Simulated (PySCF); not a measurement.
# [IrBr2]+: relaxation and vibrations of the quintet

The runs use PySCF 2.14.0; B3LYP, basis Ir def2-SVP with ECP60, Br def2-SVP, scalar-relativistic core potentials, no spin–orbit coupling, density fitting.

### 1 Where the work starts

3 atoms, charge 1, spin multiplicity 5.

Bond lengths: Ir1–Br2 2.313 Å, Ir1–Br3 2.313 Å. Angles: Br2–Ir1–Br3 110.0°.

Coordinates in bohr (charge 1 multiplicity 5):
```
Ir    0.0000    0.0000    0.0000
Br    3.5801    0.0000    2.5069
Br   -3.5801    0.0000    2.5069
```

### 2 First SCF at the start

The steps below are one call of a driver around PySCF. For each, scf.py gives the equivalent set-up of the SCF; relaxations use the driver's own optimiser. After this first run the driver tries any further starts and a stability analysis.

The input, scf.py:

```python
from pyscf import gto, scf, dft
mol = gto.M(atom='''
Ir     0.000000     0.000000     0.000000
Br     1.894500     0.000000     1.326600
Br    -1.894500     0.000000     1.326600''',
    basis={'Ir': 'def2-SVP', 'Br': 'def2-SVP'},
    ecp={'Ir': 'def2-SVP'},
    charge=1, spin=4)
mf = dft.UKS(mol, xc='B3LYP')
mf.grids.atom_grid = (50, 194)
aux = {'Ir': 'def2-universal-JKFIT', 'Br': 'def2-universal-JKFIT'}
mf = mf.density_fit(auxbasis=aux)
mf.conv_tol = 1e-08
mf.diis_space = 10
mf.max_cycle = 60
mf.init_guess = 'minao'
mf.verbose = 4
mf.kernel()
```

The run is started by

```
OMP_NUM_THREADS=2 python axn.py task.json out
```

What wall time should one allow on 2 threads of Intel Xeon 6975P-C (Granite Rapids), shared host?

About 22 s, with a peak of 0.41 GiB.
